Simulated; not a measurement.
# AlB2N3: one candidate of a structure search, part 3 of 3

Where does this trial cell of AlB2N3 go when cell and atoms are let free?

DFT PBE, scalar-relativistic, plane waves, PAW. Earlier steps stand in the parts before.

### 5 Full relaxation

The end of the coarse run is made exact in the group found at a tolerance of 0.06 Å and reduced to its primitive cell.

Input file input.yaml:

```yaml
crystal:
  lattice:
    - [-1.3561697564, 1.3561697564, 5.457370334]
    - [1.3561697564, -1.3561697564, 5.457370334]
    - [1.3561697564, 1.3561697564, -5.457370334]
  atoms:
    - { symbol: Al, position: [0.0, 0.0, 0.0] }
    - { symbol: B, position: [0.6801626567, 0.6801626567, 0.0] }
    - { symbol: B, position: [0.3198373433, 0.3198373433, 0.0] }
    - { symbol: "N", position: [0.8199049722, 0.8199049722, 0.0] }
    - { symbol: "N", position: [0.5, 0.5, 0.0] }
    - { symbol: "N", position: [0.1800950278, 0.1800950278, 0.0] }
basis:
  ecutwfc: 420
kpoints:
  mp_grid: { grid: [14, 14, 14] }
hamiltonian:
  xc: pbe
scf:
  occupations: { method: gaussian, width: 0.02 }
output:
  forces: true
  stress: true
  eigenvalues: true
relax:
  adjacent_minimum: "off"
  f_tol: 0.01
  max_steps: 80
  cell: { stress_tol: 0.05 }
```

The run is started by

```sh
dft run input.yaml --threads 1 --pin off --max-ram 2560MiB --backend cpu --events-out ev --progress --plain --runs-dir out
```

The program printed:

```text
Warning: RAYON_NUM_THREADS=1 ignored (pool sized by the plan → 1); use --threads N
basis.fft_grid_basis auto: the FFT boxes are laid along the combinations [[1, 0, 1], [0, 1, 1], [0, 0, 1]] of the cell's own vectors, 2.712, 2.712 and 5.785 Å long. The dense box has 20×20×40 points. Along the cell's own vectors, as sized, it would have 40×40×40, 4.00 times as many. Of the 16 symmetry operations that the crystal satisfies within crystal.symmetry.tolerance (time reversal apart; of a slab, those that keep its plane) the dense box along the cell's own vectors carries 16, and the one as laid loses 12 of those. basis.fft_grid_basis: typed keeps the cell's own vectors: state it where this run's energies or levels are differenced outside the engine with another run's, or held beside a run that keeps those vectors.
Engine: dft, aarch64-unknown-linux-gnu
Pseudopotentials: kind: paw
Pseudopotential: Al, paw, valence charge 3, recommended cutoff 420 eV (normal), Al.paw
Pseudopotential: B, paw, valence charge 3, recommended cutoff 420 eV (normal), B.paw
Pseudopotential: N, paw, valence charge 5, recommended cutoff 420 eV (normal), N.paw
Functional definition: PBE
  parameter kappa = 0.804
  parameter beta = 0.06672455060314922
  exchange = pbe_x(kappa = kappa, mu = beta*pi^2/3)
  correlation = pbe_c(beta = beta)
Crystal: 6 atoms, lattice volume = 40.149 Å³
Basis set: ecut = 420 eV, 823 PW (Γ), FFT grids on a1+a3, a2+a3, a3, exchange–correlation on 40×40×80 points (8 copies of the dense FFT grid, shifted against one another)
Bands: 18, of which v1, the nominal top of the filled ones, is band 12 counted from 1 (11 counted from 0)
Symmetry: 16 space group operations
Space group: I4/mmm (ITA 139), of the structure as read, at distance tolerance 3.4e-5 Å
k-points: 244 of 2744
Non-local potential: Al, projectors of the file, l = 0: 2, l = 1: 2, l = 2: 1
Non-local potential: B, projectors of the file, l = 0: 2, l = 1: 2, l = 2: 1
Non-local potential: N, projectors of the file, l = 0: 2, l = 1: 2, l = 2: 1
PAW form: soft (Blöchl's): semilocal exchange-correlation on the pseudo side does not see the compensation charge
PAW one-centre angular grid: Al, 110 points (default); XC on 64 Gauss nodes
PAW one-centre angular grid: B, 110 points (default); XC on 64 Gauss nodes
PAW one-centre angular grid: N, 110 points (default); XC on 64 Gauss nodes
Initial density: superposition of atomic densities (neutral atoms: chi_scale 0, normalization atom), corrected by the library's trained network
Initial wavefunctions: pseudopotential atomic-orbital guess
Functional: x = pbe(κ = 0.804, μ = 0.2195149727645171), c = pbe(β = 0.06672455060314922)
SCF iter   1: F=—  HF=-2000.749443 eV  |F-HF|=—  |Δ(HF+E_count)|=         —  Δρ=9.10e-3  dr2=3.87e-2  ethr=1.77e-3  ⟨swp⟩=6.1  Hψ=23481  notcnv=0  defer=1
preconditioner: auto → none  [insulator: Δε(μ)=0.976 eV  Ē_g=14.230 eV  σ=0.020 eV  W_gap=1.00  n_scr=12 (ndim 8)  ℏωp=28.7 eV  f_vac=0.000  D(μ)=0.00/eV (n_scr^D=0)  ε∞_Penn≈5.1]
SCF iter   2: F=—  HF=-2000.740922 eV  |F-HF|=—  |Δ(HF+E_count)|=   8.52e-3  Δρ=2.65e-3  dr2=2.20e-3  ethr=1.61e-4  ⟨swp⟩=2.0  Hψ=7483  notcnv=0  defer=364
SCF iter   3: F=—  HF=-2000.740701 eV  |F-HF|=—  |Δ(HF+E_count)|=   2.21e-4  Δρ=6.62e-4  dr2=8.17e-5  ethr=9.18e-6  ⟨swp⟩=2.3  Hψ=7127  notcnv=0  defer=365
SCF iter   4: F=—  HF=-2000.740917 eV  |F-HF|=—  |Δ(HF+E_count)|=   2.16e-4  Δρ=9.84e-5  dr2=2.25e-6  ethr=3.40e-7  ⟨swp⟩=2.5  Hψ=7072  notcnv=0  defer=365
iter 5 did not close the SCF: its close was put off for the readings that it lacked (scf_convergence_deferred on its scf_iter line)
SCF iter   5: F=-2000.740919 eV  HF=-2000.740919 eV  |F-HF|=7.27e-8  |Δ(HF+E_count)|=   1.33e-6  Δρ=2.28e-5  dr2=7.50e-8  ethr=9.39e-9  ⟨swp⟩=2.0  Hψ=6232  notcnv=0  defer=365
SCF iter   6: F=-2000.740919 eV  HF=-2000.740919 eV  |F-HF|=8.52e-10  |Δ(HF+E_count)|=   8.79e-8  Δρ=4.01e-6  dr2=3.44e-9  ethr=3.13e-10  ⟨swp⟩=6.2  Hψ=19226  notcnv=0
SCF 1 converged in 6 iterations: F = -2000.740919 eV  dr2 = 3.44e-9
relax step   1: F+E_penalty+E_count = -2000.74091883 eV  Δ(F+E_penalty+E_count) = +0.000e0 eV  max|allowed force component| = 6.841e-3 eV/Å  Δτ_max = 0.0000 Å  P = +0.171 GPa  Ω = 40.149 Å³  (6 SCF iters, dr2 threshold 1.00e-7 eV, accepted)
Crystal: 6 atoms, lattice volume = 40.160 Å³
Initial density: handed on by an earlier stage of this run
Initial wavefunctions: those handed on with the density
iter 1 solved again at ethr=8.74e-9 eV; its pass at ethr=3.10e-3 eV (dr2=2.10e-6 eV) is discarded
SCF iter   1: F=—  HF=-2000.740692 eV  |F-HF|=—  |Δ(HF+E_count)|=         —  Δρ=7.54e-5  dr2=2.12e-6  ethr=8.74e-9  ⟨swp⟩=1.0  Hψ=23387  notcnv=0
preconditioner: auto → none  [insulator: Δε(μ)=0.863 eV  Ē_g=14.193 eV  σ=0.020 eV  W_gap=1.00  n_scr=12 (ndim 8)  ℏωp=28.7 eV  f_vac=0.000  D(μ)=0.00/eV (n_scr^D=0)  ε∞_Penn≈5.1]
SCF iter   2: F=—  HF=-2000.740877 eV  |F-HF|=—  |Δ(HF+E_count)|=   1.85e-4  Δρ=1.78e-5  dr2=1.15e-7  ethr=5.02e-10  ⟨swp⟩=3.2  Hψ=17905  notcnv=0
iter 3 did not close the SCF: its close was put off for the readings that it lacked (scf_convergence_deferred on its scf_iter line)
SCF iter   3: F=-2000.740877 eV  HF=-2000.740877 eV  |F-HF|=1.58e-9  |Δ(HF+E_count)|=   3.00e-8  Δρ=5.51e-6  dr2=7.03e-9  ethr=4.79e-10  ⟨swp⟩=2.6  Hψ=7243  notcnv=0
iter 4 did not close the SCF: its close was put off for the readings that it lacked (scf_convergence_deferred on its scf_iter line)
SCF iter   4: F=-2000.740877 eV  HF=-2000.740877 eV  |F-HF|=4.37e-11  |Δ(HF+E_count)|=  4.09e-10  Δρ=1.42e-6  dr2=3.96e-10  ethr=2.93e-11  ⟨swp⟩=2.8  Hψ=7475  notcnv=0
iter 5 did not close the SCF: its close was put off for the readings that it lacked (scf_convergence_deferred on its scf_iter line)
SCF iter   5: F=-2000.740877 eV  HF=-2000.740877 eV  |F-HF|=3.18e-12  |Δ(HF+E_count)|=  8.84e-11  Δρ=2.47e-7  dr2=1.13e-11  ethr=1.65e-12  ⟨swp⟩=2.5  Hψ=7422  notcnv=0
SCF iter   6: F=-2000.740877 eV  HF=-2000.740877 eV  |F-HF|=2.27e-13  |Δ(HF+E_count)|=  5.23e-12  Δρ=3.67e-8  dr2=2.04e-13  ethr=1.00e-12  ⟨swp⟩=1.0  Hψ=9760  notcnv=0
SCF 2 converged in 6 iterations: F = -2000.740877 eV  dr2 = 2.04e-13
relax step   2: F+E_penalty+E_count = -2000.74087732 eV  Δ(F+E_penalty+E_count) = +4.151e-5 eV  max|allowed force component| = 3.210e-3 eV/Å  Δτ_max = 0.0000 Å  P = +0.083 GPa  Ω = 40.160 Å³  energy of the carried Pulay correction = -5.064e-5 eV  (6 SCF iters, dr2 threshold 1.21e-7 eV, accepted)
Crystal: 6 atoms, lattice volume = 40.170 Å³
iter 1 solved again at ethr=8.06e-9 eV; its pass at ethr=3.10e-3 eV (dr2=1.93e-6 eV) is discarded
SCF iter   1: F=—  HF=-2000.740646 eV  |F-HF|=—  |Δ(HF+E_count)|=         —  Δρ=7.18e-5  dr2=1.95e-6  ethr=8.06e-9  ⟨swp⟩=1.0  Hψ=23387  notcnv=0
preconditioner: auto → none  [insulator: Δε(μ)=0.862 eV  Ē_g=14.190 eV  σ=0.020 eV  W_gap=1.00  n_scr=12 (ndim 8)  ℏωp=28.7 eV  f_vac=0.000  D(μ)=0.00/eV (n_scr^D=0)  ε∞_Penn≈5.1]
SCF iter   2: F=—  HF=-2000.740831 eV  |F-HF|=—  |Δ(HF+E_count)|=   1.85e-4  Δρ=1.74e-5  dr2=1.13e-7  ethr=8.06e-9  ⟨swp⟩=2.0  Hψ=7103  notcnv=0
iter 3 did not close the SCF: its close was put off for the readings that it lacked (scf_convergence_deferred on its scf_iter line)
SCF iter   3: F=-2000.740831 eV  HF=-2000.740831 eV  |F-HF|=1.68e-9  |Δ(HF+E_count)|=   2.96e-8  Δρ=4.95e-6  dr2=6.15e-9  ethr=4.71e-10  ⟨swp⟩=2.3  Hψ=6874  notcnv=0
iter 4 did not close the SCF: its close was put off for the readings that it lacked (scf_convergence_deferred on its scf_iter line)
SCF iter   4: F=-2000.740831 eV  HF=-2000.740831 eV  |F-HF|=8.19e-12  |Δ(HF+E_count)|=  3.61e-10  Δρ=1.38e-6  dr2=4.06e-10  ethr=2.56e-11  ⟨swp⟩=2.3  Hψ=6866  notcnv=0
iter 5 did not close the SCF: its close was put off for the readings that it lacked (scf_convergence_deferred on its scf_iter line)
SCF iter   5: F=-2000.740831 eV  HF=-2000.740831 eV  |F-HF|=3.87e-12  |Δ(HF+E_count)|=  6.91e-11  Δρ=2.51e-7  dr2=1.11e-11  ethr=1.69e-12  ⟨swp⟩=2.8  Hψ=7536  notcnv=0
SCF iter   6: F=-2000.740831 eV  HF=-2000.740831 eV  |F-HF|=2.27e-13  |Δ(HF+E_count)|=  5.00e-12  Δρ=3.60e-8  dr2=1.93e-13  ethr=1.00e-12  ⟨swp⟩=1.0  Hψ=9760  notcnv=0
SCF 3 converged in 6 iterations: F = -2000.740831 eV  dr2 = 1.93e-13
relax step   3: F+E_penalty+E_count = -2000.74083112 eV  Δ(F+E_penalty+E_count) = +4.620e-5 eV  max|allowed force component| = 3.484e-4 eV/Å  Δτ_max = 0.0000 Å  P = -0.000 GPa  Ω = 40.170 Å³  energy of the carried Pulay correction = -9.978e-5 eV  (6 SCF iters, dr2 threshold 3.13e-8 eV, accepted)
Initial wavefunctions: pseudopotential atomic-orbital guess (no wavefunctions were taken with the density)
iter 1 solved again at ethr=1.73e-8 eV; its pass at ethr=3.10e-3 eV (dr2=4.14e-6 eV) is discarded
SCF iter   1: F=—  HF=-2000.740731 eV  |F-HF|=—  |Δ(HF+E_count)|=         —  Δρ=7.97e-6  dr2=2.39e-8  ethr=1.73e-8  ⟨swp⟩=3.1  Hψ=36414  notcnv=0
preconditioner: auto → none  [insulator: Δε(μ)=0.863 eV  Ē_g=14.190 eV  σ=0.020 eV  W_gap=1.00  n_scr=12 (ndim 8)  ℏωp=28.7 eV  f_vac=0.000  D(μ)=0.00/eV (n_scr^D=0)  ε∞_Penn≈5.1]
SCF iter   2: F=—  HF=-2000.740917 eV  |F-HF|=—  |Δ(HF+E_count)|=   1.86e-4  Δρ=5.14e-6  dr2=1.38e-8  ethr=9.94e-11  ⟨swp⟩=3.1  Hψ=8444  notcnv=0
SCF iter   3: F=—  HF=-2000.740917 eV  |F-HF|=—  |Δ(HF+E_count)|=   1.68e-9  Δρ=3.33e-6  dr2=4.01e-9  ethr=5.76e-11  ⟨swp⟩=1.0  Hψ=4400  notcnv=0
SCF iter   4: F=—  HF=-2000.740917 eV  |F-HF|=—  |Δ(HF+E_count)|=  1.36e-10  Δρ=1.37e-6  dr2=6.15e-10  ethr=1.67e-11  ⟨swp⟩=2.0  Hψ=6353  notcnv=0
iter 5 did not close the SCF: its close was put off for the readings that it lacked (scf_convergence_deferred on its scf_iter line)
SCF iter   5: F=-2000.740917 eV  HF=-2000.740917 eV  |F-HF|=2.27e-12  |Δ(HF+E_count)|=  1.53e-10  Δρ=3.30e-7  dr2=2.63e-11  ethr=2.56e-12  ⟨swp⟩=2.3  Hψ=6390  notcnv=0
SCF iter   6: F=-2000.740917 eV  HF=-2000.740917 eV  |F-HF|=2.27e-13  |Δ(HF+E_count)|=  9.78e-12  Δρ=1.26e-7  dr2=5.11e-12  ethr=1.00e-12  ⟨swp⟩=3.0  Hψ=13707  notcnv=0
SCF 4 converged in 6 iterations: F = -2000.740917 eV  dr2 = 5.11e-12
relax step   4: F+E_penalty+E_count = -2000.74091728 eV  Δ(F+E_penalty+E_count) = -8.616e-5 eV  max|allowed force component| = 3.173e-4 eV/Å  Δτ_max = 0.0000 Å  P = +0.004 GPa  Ω = 40.170 Å³  stress off target by 1.17e-2 GPa  SCF on the basis re-selected at this cell (its energy is not comparable with the rows above)  (6 SCF iters)
basis re-selected at this cell: Δ(F+E_penalty+E_count) = -8.616e-5 eV, ΔP = +0.004 GPa vs the last step (what re-selecting the basis moved, of the pressure what is left beyond the Pulay correction that the steps carried, after the strain that the cell walked since its last selection, with what the two solves' SCF thresholds leave and, on support functions, any second-order correction that the steps lacked; it is no measure of the basis error at this ecutwfc). This SCF's stress stands 1.17e-2 GPa from its target on what of the cell is left free (relax.cell.stress_tol is 5.00e-2 GPa) and its largest allowed force component is 3.17e-4 eV/Å (relax.f_tol is 1.00e-2 eV/Å): within both
SCF converged after 6 iterations
Free energy (F): -2000.740917 eV
Harris-Foulkes:  -2000.740917 eV  (|F-HF|=2.27e-13)
Internal energy: -2000.740917 eV  (E = F + TS)
E sigma→0 (E₀):  -2000.740917 eV
Fermi energy:    12.626175 eV
--- Per-component energies (eV) ---
  E_band       = 107.333522
  E_kinetic    = 521.209046
  E_local      = -497.926635  (includes V_loc(G=0)·N_el)
  E_nonlocal   = 167.790172
  E_hartree    = 160.565134
  E_xc         = -286.961195
  E_vxc        = -338.456460  (∫ρ·V_xc dr)
  E_paw        = -1006.357091  (= ΣΔE_a)
  E_vpaw       = -66.413125  (= ΣTr[D̂ρ^β])
  E_aug_tail   = 0.000282  (compensation charges beyond the density's cutoff)
  E_ewald      = -1059.060629
  E_smearing   = -0.000000  (= −TS)
  E_closure    = -0.000000  (closes the sum)
  Σ components = -2000.740917   (vs F -2000.740917, Δ=0.00e0)
--- Forces (eV/Å), atoms counted from 1 ---
  atom   1  Al     0.00000000     0.00000000    -0.00000000
  atom   2  B     -0.00000000     0.00000000     0.00031728
  atom   3  B      0.00000000     0.00000000    -0.00031728
  atom   4  N     -0.00000000     0.00000000     0.00011622
  atom   5  N     -0.00000000     0.00000000     0.00000000
  atom   6  N     -0.00000000    -0.00000000    -0.00011622
  max |Σ_I F_I| component: 8.67e-18 eV/Å
--- Stress (GPa, compression-positive) ---
       -0.000276       0.000000      -0.000000
        0.000000      -0.000276      -0.000000
       -0.000000      -0.000000       0.011729
  P = ⅓ Tr σ = 0.0037 GPa (0.037 kbar)
--- Band table (eV; the first three rows and the last of 244) ---
  k-point 0: bands = ["-8.0960", "-4.4865", "-3.3833", "5.4087", "5.5881", "7.1887", "7.1887", "9.4589", "9.4589", "9.9860", "12.0518", "12.0518", "14.4097", "15.7960", "19.3222", "20.0598", "20.9825", "20.9825"]
  k-point 1: bands = ["-7.9402", "-4.3607", "-3.2954", "4.6898", "5.5144", "6.8299", "8.0689", "9.0427", "9.2630", "9.8541", "11.5391", "11.8408", "15.0736", "15.9140", "19.9558", "19.9958", "20.4802", "21.0295"]
  k-point 2: bands = ["-7.4762", "-4.0001", "-3.0584", "3.7401", "5.2651", "5.9519", "8.0761", "8.9809", "9.3689", "9.5644", "10.3835", "11.2911", "16.3663", "16.3934", "18.0121", "20.8496", "20.8801", "21.5000"]
  k-point 243: bands = ["-7.7794", "-5.9436", "-1.3073", "2.7241", "6.9982", "6.9982", "7.2579", "9.7783", "10.5628", "10.5628", "11.0118", "11.0118", "14.0788", "18.1666", "18.7757", "19.4780", "20.7027", "20.7027"]
--- Relaxed structure (3 steps of the walk, 3 accepted, 1 SCFs on fresh bases) ---
  F+E_penalty+E_count = -2000.74091728 eV   max|allowed force component| = 3.173e-4 eV/Å   (the final SCF, on the basis selected at the relaxed cell)
  cell:  # Å, volume = 40.1702 Å³
    - [-1.3563849107516308, 1.3563849107516308, 5.458565324454777]
    - [1.3563849107516308, -1.3563849107516308, 5.458565324454777]
    - [1.3563849107516308, 1.3563849107516308, -5.458565324454777]
  atoms:
    - { symbol: Al, position: [-1.0347266117982649e-22, -1.0347266117981498e-22, 2.9216103710271896e-35] }
    - { symbol: B, position: [0.680159529701615, 0.680159529701615, -6.72974046032939e-36] }
    - { symbol: B, position: [0.319840470298385, 0.319840470298385, -3.16434437996804e-36] }
    - { symbol: N, position: [0.819904327759399, 0.819904327759399, -4.3499635750285716e-35] }
    - { symbol: N, position: [0.5, 0.5, 2.2581738844830583e-35] }
    - { symbol: N, position: [0.18009567224060077, 0.18009567224060077, -2.602858482775023e-35] }
```

Run time: 34 s. Hardware: 1 thread of Arm Neoverse V2, shared host; peak memory 0.43 GiB.

The steps of the relaxation:

```
step  energy from step 1 (eV/cell)  largest force component (eV/Å)  pressure (GPa)  volume (Å³)
   1                        0.0000                          0.0068            0.17        40.15
   2                        0.0000                          0.0032            0.08        40.16
   3                        0.0001                          0.0003            0.00        40.17
   4                        0.0000                          0.0003            0.00        40.17
```

Step 1 is the start. Step 4 repeats the geometry before it on a plane-wave basis chosen anew for that cell, so its energy need not be comparable with the rows above.

Lengths and angles in the start's conventional setting:

|  | before | after | change |
| --- | --- | --- | --- |
| a (Å) | 2.712 | 2.713 | 0.0 % |
| b (Å) | 2.712 | 2.713 | 0.0 % |
| c (Å) | 10.915 | 10.917 | 0.0 % |
| volume (Å³/atom) | 6.69 | 6.70 | +0.1 % |
| shortest distance (Å) | 1.525 | 1.526 | 0.0 % |
| space group (0.01 Å) | I4/mmm | I4/mmm | same |

The run keeps the 16 symmetry operations of the start, so it could not have lowered the symmetry.

### 6 A run with other settings

Input file input.yaml:

```yaml
crystal:
  lattice:
    - [-1.3563849108, 1.3563849108, 5.4585653245]
    - [1.3563849108, -1.3563849108, 5.4585653245]
    - [1.3563849108, 1.3563849108, -5.4585653245]
  atoms:
    - { symbol: Al, position: [0.0, 0.0, 0.0] }
    - { symbol: B, position: [0.6801595297, 0.6801595297, 0.0] }
    - { symbol: B, position: [0.3198404703, 0.3198404703, 0.0] }
    - { symbol: "N", position: [0.8199043278, 0.8199043278, 0.0] }
    - { symbol: "N", position: [0.5, 0.5, 0.0] }
    - { symbol: "N", position: [0.1800956722, 0.1800956722, 0.0] }
basis:
  ecutwfc: 420
kpoints:
  mp_grid: { grid: [14, 14, 14] }
hamiltonian:
  xc: pbe
  pseudopotentials: { kind: nc }
scf:
  occupations: { method: gaussian, width: 0.02 }
  max_iter: 100
output:
  forces: true
  eigenvalues: true
  stress: true
magnetization:
  spin_polarized: true
  spin_orbit: true
```

The run is started by

```sh
dft run input.yaml --threads 1 --pin off --max-ram 2560MiB --backend cpu --events-out ev --progress --plain --runs-dir out
```

The program printed:

```text
Error: 2 input errors — fix all and re-run
  1. inconsistent input (magnetization.spin_orbit, magnetization.noncollinear): true requires noncollinear: true — spin–orbit coupling acts on 2-spinor wavefunctions; set both flags
  2. inconsistent input (magnetization.spin_orbit, hamiltonian.pseudopotentials.kind): true requires a fully-relativistic hamiltonian.pseudopotentials.kind (nc_fr or paw_fr), or kind: all_electron without datasets and paw, which then solves Dirac's equation on LAPW. paw_fr resolves this project's PAW files (source: dft) by j as it reads them
```

It took 0.02 s on 1 thread of Arm Neoverse V2, shared host; peak memory 0.031 GiB.

### 7 What went wrong

Nothing was computed: the input was turned down at the start. Its message: «2 input errors — fix all and re-run 1. inconsistent input (magnetization.spin_orbit, magnetization.noncollinear): true requires noncollinear: true — spin–orbit coupling acts on 2-spinor wavefunctions; set both flags»

The suspect setting: magnetization.spin_orbit is true. The potentials chosen hold no spin-orbit term, or the run isn't non-collinear.

The cure: delete magnetization.spin_orbit (the default then holds).

### 8 Outcome

The summary covers parts 1 to 3. Changes of volume or cell count from the first structure of part 1.

| quantity | value |
| --- | --- |
| symmetry at the end (tolerance 0.02 Å) | space group I4/mmm (No. 139) |
| conventional cell | a = 2.713 Å, b = 2.713 Å, c = 10.917 Å, α = 90.00°, β = 90.00°, γ = 90.00° |
| volume | 6.70 Å³/atom |
| energy over the elements (uncorrected; H, N, O, F and Cl as molecules) | +0.11 eV/atom |
| gap on the mesh | 0.86 eV |

The space group I4/mmm (No. 139) is kept, and the volume per atom shrinks by 35.1 % from the first guess. The formation energy is positive, so the separate elements lie lower. No finished test with a distortion of lower symmetry is shown, so the end may be a saddle point. Other magnetic orders were not searched.
